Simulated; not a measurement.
# C on a two-dimensional sheet of InP of the honeycomb type: a line through an energy map, part 2 of 2

One line of a two-coordinate grid on C on a two-dimensional sheet of InP of the honeycomb type (2 atoms of substrate and one adsorbate in a 1 × 1 cell): height of C3 above the plane of In1 is varied, at position of C3 along the long diagonal of the hexagonal surface cell, from above In1 = 5.66 Å.

DFT PBE+D3(BJ), scalar-relativistic, plane waves, PAW. The steps go on from the part before.

**6. Can this result be trusted?**

The run converged and reported no error, with warnings (symmetry narrowed by mesh). Its log warns: «crystal.symmetry: narrowed to the stabiliser of the k-point mesh — unitary ops 2 → 1; excluded 1 operation that carries a point of the 9×8×2 mesh (shift [0, 0 ...»

Look at the input: kpoints.mp_grid.grid is [9, 8, 2]. The risk: uneven k-mesh. No harm here: the energy lies within 1 meV an atom of the sound run's.

The way back: set kpoints.mp_grid.grid to [9, 9, 1].

| run | ending | energy change | gap (eV) | abs. moment (μB) | force (eV/Å) | cycles | time |
| --- | --- | --- | --- | --- | --- | --- | --- |
| step 4 | converged | 0 | 0.00 | 1.94 | 0.78 | 16 | 39 s |
| altered | converged | +0.3 meV/atom | 0.00 | 1.94 | 0.79 | 18 | 99 s |

Changing the k-point mesh hardly moves the energy: +0.3 meV/atom. Cost: 18 SCF cycles against 16, 99 s against 39 s.

**7. Point (5.66 Å, 2.33 Å)**

Contents of input.yaml:

```yaml
crystal:
  lattice:
    - [4.2027850595, 0.0, 0.0]
    - [-2.1013925297, 3.6397186282, 0.0]
    - [0.0, 0.0, 17.5042367969]
  atoms:
    - { symbol: In, position: [0.3333333333, 0.6666666667, 0.2573226613] }
    - { symbol: P, position: [0.6666666667, 0.3333333333, 0.2285161042] }
    - { symbol: C, position: [1.1111111111, -0.1111111111, 0.390433292], spin: 2.0 }
basis:
  ecutwfc: 420
kpoints:
  mp_grid: { grid: [9, 9, 1] }
hamiltonian:
  xc: pbe
  pseudopotentials: { kind: paw, paw: { folder: soft_1 } }
  dispersion: d3bj
scf:
  occupations: { method: gaussian, width: 0.05 }
output:
  forces: true
  eigenvalues: true
  populations: true
magnetization:
  spin_polarized: true
efield:
  axis: 3
  dipole_correction: true
  ramp_width: 0.04
```

Command:

```bash
> dft run input.yaml --threads 1 --pin off --max-ram 3072MiB --backend cpu --events-out ev --progress --plain --runs-dir out
```

Log (excerpt; [...] marks lines left out):

```text
[...]
SCF converged after 19 iterations
Magnetization: 2.0000 μB (12.0000 up, 10.0000 down)
Absolute magnetization: 2.3198 μB (∫|ρ↑−ρ↓|, with the PAW one-centre terms)
Spin contamination: 0.1157 ħ² per cell (⟨S²⟩ above its minimum at these occupations)
Per-site moments (μB) at R_I (Å): [(0.016627810041191574, 1.0223057912757074), (-0.06437580347420835, 1.0223057912757074), (1.641217788230256, 1.1700539292603616)]
Free energy (F): -6597.488402 eV
[...]
E sigma→0 (E₀):  -6597.486562 eV
Entropy (-TS):   -0.003680 eV (-1.227 meV/atom)
Fermi energy:    -2.566578 eV
Dipole field:    D = -0.069186 V/Å  (p = -0.102377 e·Å, saw-weighted, corrected)
Work function:   Φ+ = 5.9208 eV   Φ− = 4.7097 eV
Levels:          The Fermi level and band energies are counted from a zero that moves with the ramp; work functions are not
[...]
--- Forces (eV/Å), atoms counted from 1 ---
  atom   1  In    -0.20144103     0.11630203     0.92509676
  atom   2  P     -0.06153502     0.03552726    -0.00889748
  atom   3  C      0.26297167    -0.15182676    -0.91618078
[...]
--- Band table (eV; the first three rows and the last of 50) ---
  k-point 0 ↑: bands = ["-17.2467", "-17.1689", "-17.1591", "-17.0374", "-17.0232", "-13.5163", "-11.5940", "-5.2134", "-3.5775", "-3.5699", "-2.7396", "-2.7038", "-2.4246", "-1.7951", "1.5210", "1.7232"]
[...]
--- Löwdin populations: 3 sites ---
  site symbol       q [e]    m [muB]
     0     In     12.5604     0.0747
     1      P      5.2231    -0.1430
     2      C      4.1345     2.0586
  spilling = 0.003728 (of n_electrons = 22.000000)
```

It took 43 s on 1 thread of Arm Neoverse V1, shared host; peak memory 0.52 GiB.

From the log: work function 5.92 eV (top face), 4.71 eV (bottom face); dipole along +c -0.102 e·Å per cell.

**8. The run at (5.66 Å, 2.73 Å)**

Edit input.yaml of step 7 so:

```diff
@@ -8,3 +8,3 @@
     - { symbol: P, position: [0.6666666667, 0.3333333333, 0.2285161042] }
-    - { symbol: C, position: [1.1111111111, -0.1111111111, 0.390433292], spin: 2.0 }
+    - { symbol: C, position: [1.1111111111, -0.1111111111, 0.4132849024], spin: 2.0 }
 basis:
```

Command:

```bash
> dft run input.yaml --threads 1 --pin off --max-ram 3072MiB --backend cpu --events-out ev --progress --plain --runs-dir out
```

Log (excerpt; [...] marks lines left out):

```text
Warning: RAYON_NUM_THREADS=1 ignored (pool sized by the plan → 1); use --threads N
[...]
Pseudopotentials: kind: paw
Pseudopotential: In, paw, valence charge 13, recommended cutoff 420 eV (normal), <dir>
Pseudopotential: P, paw, valence charge 5, recommended cutoff 420 eV (normal), <dir>
Pseudopotential: C, paw, valence charge 4, recommended cutoff 420 eV (normal), <dir>
Functional definition: PBE
[...]
Crystal: 3 atoms, lattice volume = 267.762 Å³
Basis set: ecut = 420 eV, 5165 PW (Γ), exchange–correlation on 60×60×240 points (8 copies of the dense FFT grid, shifted against one another)
Bands: 16, of which v1, the nominal top of the filled ones, is band 11 counted from 1 (10 counted from 0)
Symmetry: 2 space group operations
k-points: 25 of 81 (time reversal used)
[...]
Starting moments: Σ|m| = 2 μB on 1 of 3 sites
[...]
E sigma→0 (E₀):  -6597.164333 eV
Entropy (-TS):   -0.007942 eV (-2.647 meV/atom)
Fermi energy:    -2.805528 eV
Dipole field:    D = -0.055268 V/Å  (p = -0.081782 e·Å, saw-weighted, corrected)
Work function:   Φ+ = 6.0675 eV   Φ− = 5.1001 eV
Levels:          The Fermi level and band energies are counted from a zero that moves with the ramp; work functions are not
[...]
--- Forces (eV/Å), atoms counted from 1 ---
  atom   1  In    -0.14296541     0.08254112     0.68018406
  atom   2  P     -0.02756292     0.01591346    -0.03190057
  atom   3  C      0.17053134    -0.09845631    -0.64827647
[...]
--- Band table (eV; the first three rows and the last of 50) ---
  k-point 0 ↑: bands = ["-17.2522", "-17.1573", "-17.1493", "-17.0349", "-17.0281", "-13.3690", "-11.7132", "-5.2172", "-3.4583", "-3.4555", "-2.9339", "-2.7593", "-2.5419", "-1.9264", "1.5645", "1.7883"]
[...]
--- Löwdin populations: 3 sites ---
  site symbol       q [e]    m [muB]
     0     In     12.5719     0.0394
     1      P      5.2593    -0.0940
     2      C      4.0928     2.0498
  spilling = 0.003455 (of n_electrons = 22.000000)
```

It took 64 s on 1 thread of Arm Neoverse V1, shared host; peak memory 0.53 GiB.

This gives work function 6.07 eV (top face), 5.10 eV (bottom face); dipole along +c -0.082 e·Å per cell.

**9. Point (5.66 Å, 3.23 Å)**

Edit input.yaml of step 8 so:

```diff
@@ -8,3 +8,3 @@
     - { symbol: P, position: [0.6666666667, 0.3333333333, 0.2285161042] }
-    - { symbol: C, position: [1.1111111111, -0.1111111111, 0.4132849024], spin: 2.0 }
+    - { symbol: C, position: [1.1111111111, -0.1111111111, 0.4418494155], spin: 2.0 }
 basis:
```

Command:

```bash
> dft run input.yaml --threads 1 --pin off --max-ram 3072MiB --backend cpu --events-out ev --progress --plain --runs-dir out
```

Log (excerpt; [...] marks lines left out):

```text
[...]
SCF converged after 18 iterations
Magnetization: 2.0000 μB (12.0000 up, 10.0000 down)
Absolute magnetization: 2.1365 μB (∫|ρ↑−ρ↓|, with the PAW one-centre terms)
Spin contamination: 0.0886 ħ² per cell (⟨S²⟩ above its minimum at these occupations)
Per-site moments (μB) at R_I (Å): [(0.0011200183242357066, 1.0223057912757074), (-0.028490357740367272, 1.0223057912757074), (1.8524063888123004, 1.4901302202756603)]
Free energy (F): -6596.940952 eV
[...]
E sigma→0 (E₀):  -6596.937810 eV
Entropy (-TS):   -0.006285 eV (-2.095 meV/atom)
Fermi energy:    -3.027567 eV
Dipole field:    D = -0.041811 V/Å  (p = -0.061870 e·Å, saw-weighted, corrected)
Work function:   Φ+ = 6.2156 eV   Φ− = 5.4837 eV
Levels:          The Fermi level and band energies are counted from a zero that moves with the ramp; work functions are not
[...]
--- Forces (eV/Å), atoms counted from 1 ---
  atom   1  In    -0.05205418     0.03005349     0.34757537
  atom   2  P     -0.01612831     0.00931169    -0.04675187
  atom   3  C      0.06821921    -0.03938638    -0.30091576
[...]
--- Band table (eV; the first three rows and the last of 50) ---
  k-point 0 ↑: bands = ["-17.2096", "-17.0993", "-17.0956", "-16.9861", "-16.9834", "-13.2440", "-11.8745", "-5.1165", "-3.3514", "-3.3413", "-3.2487", "-2.8495", "-2.7289", "-1.9355", "1.4585", "1.8690"]
[...]
--- Löwdin populations: 3 sites ---
  site symbol       q [e]    m [muB]
     0     In     12.5774     0.0123
     1      P      5.2825    -0.0662
     2      C      4.0670     2.0516
  spilling = 0.003321 (of n_electrons = 22.000000)
```

Wall time 39 s (1 thread of Arm Neoverse V1, shared host); peak memory 0.52 GiB.

Read from this run: work function 6.22 eV (top face), 5.48 eV (bottom face); dipole along +c -0.062 e·Å per cell.

**10. The run at (5.66 Å, 3.93 Å)**

Edit input.yaml of step 9 so:

```diff
@@ -8,3 +8,3 @@
     - { symbol: P, position: [0.6666666667, 0.3333333333, 0.2285161042] }
-    - { symbol: C, position: [1.1111111111, -0.1111111111, 0.4418494155], spin: 2.0 }
+    - { symbol: C, position: [1.1111111111, -0.1111111111, 0.4818397337], spin: 2.0 }
 basis:
```

Command:

```bash
> dft run input.yaml --threads 1 --pin off --max-ram 3072MiB --backend cpu --events-out ev --progress --plain --runs-dir out
```

Log (excerpt; [...] marks lines left out):

```text
[...]
SCF converged after 18 iterations
Magnetization: 2.0267 μB (12.0133 up, 9.9867 down)
Absolute magnetization: 2.0884 μB (∫|ρ↑−ρ↓|, with the PAW one-centre terms)
Spin contamination: 0.0471 ħ² per cell (⟨S²⟩ above its minimum at these occupations)
Per-site moments (μB) at R_I (Å): [(0.00021049792059289532, 1.0223057912757074), (-0.013093932074716291, 1.0223057912757074), (1.9448710431355254, 1.733648837043471)]
Free energy (F): -6596.807251 eV
[...]
E sigma→0 (E₀):  -6596.804773 eV
Entropy (-TS):   -0.004956 eV (-1.652 meV/atom)
Fermi energy:    -3.117149 eV
Dipole field:    D = -0.035389 V/Å  (p = -0.052366 e·Å, saw-weighted, corrected)
Work function:   Φ+ = 6.2881 eV   Φ− = 5.6686 eV
Levels:          The Fermi level and band energies are counted from a zero that moves with the ramp; work functions are not
[...]
--- Forces (eV/Å), atoms counted from 1 ---
  atom   1  In    -0.00896486     0.00517586     0.15331001
  atom   2  P     -0.00550618     0.00317900    -0.03804905
  atom   3  C      0.01444168    -0.00833791    -0.11530095
[...]
--- Band table (eV; the first three rows and the last of 50) ---
  k-point 0 ↑: bands = ["-17.1621", "-17.0436", "-17.0429", "-16.9351", "-16.9346", "-13.1735", "-11.9241", "-5.0058", "-3.4530", "-3.2693", "-3.2687", "-2.8498", "-2.8174", "-1.9149", "1.1917", "1.9242"]
[...]
--- Löwdin populations: 3 sites ---
  site symbol       q [e]    m [muB]
     0     In     12.5777     0.0021
     1      P      5.2966    -0.0303
     2      C      4.0529     2.0537
  spilling = 0.003310 (of n_electrons = 22.000000)
```

It took 40 s on 1 thread of Arm Neoverse V1, shared host; peak memory 0.52 GiB.

Read from this run: work function 6.29 eV (top face), 5.67 eV (bottom face); dipole along +c -0.052 e·Å per cell.

**11. The line in numbers**

What follows sums up all 2 parts.

| height of C3 above the plane of In1 (Å) | step | energy (eV) | slope (eV per Å) | magnetic moment (μB per cell) | dipole moment (e·Å) |
| --- | --- | --- | --- | --- | --- |
| 1.02 | 3 | 0.00 | −1.60 | 0.02 | −0.088 |
| 1.67 | 4 | 0.08 | 0.37 | 1.75 | −0.104 |
| 2.33 | 7 | 0.58 | 0.92 | 2.00 | −0.102 |
| 2.73 | 8 | 0.90 | 0.65 | 2.00 | −0.082 |
| 3.23 | 9 | 1.13 | 0.30 | 2.00 | −0.062 |
| 3.93 | 10 | 1.26 | 0.12 | 2.03 | −0.052 |

Energies count from the lowest point of the line. Slopes come from the forces (and the stress, where the cell changes), not from differences of energies.

| run | outcome |
| --- | --- |
| step 5, run with mp_grid.grid [9, 8, 2] (against step 4) | converged, 18 SCF cycles |

The lowest point computed is at the end of the line, 1.02 Å, but the slope there points inward, so the minimum lies between it and the next point. The highest point computed, at 3.93 Å, lies 1.26 eV above the lowest. This is one cut through a surface in two coordinates; the map's lowest point lies off it. Between some neighbouring points the energy changes steeply, from close contacts of the rigid frames or a change of state; the map doesn't tell which. The host is rigid and the atom is kept to this plane, so wells and barriers of the map are not those of diffusion. The gap on the mesh closes on part of the grid.
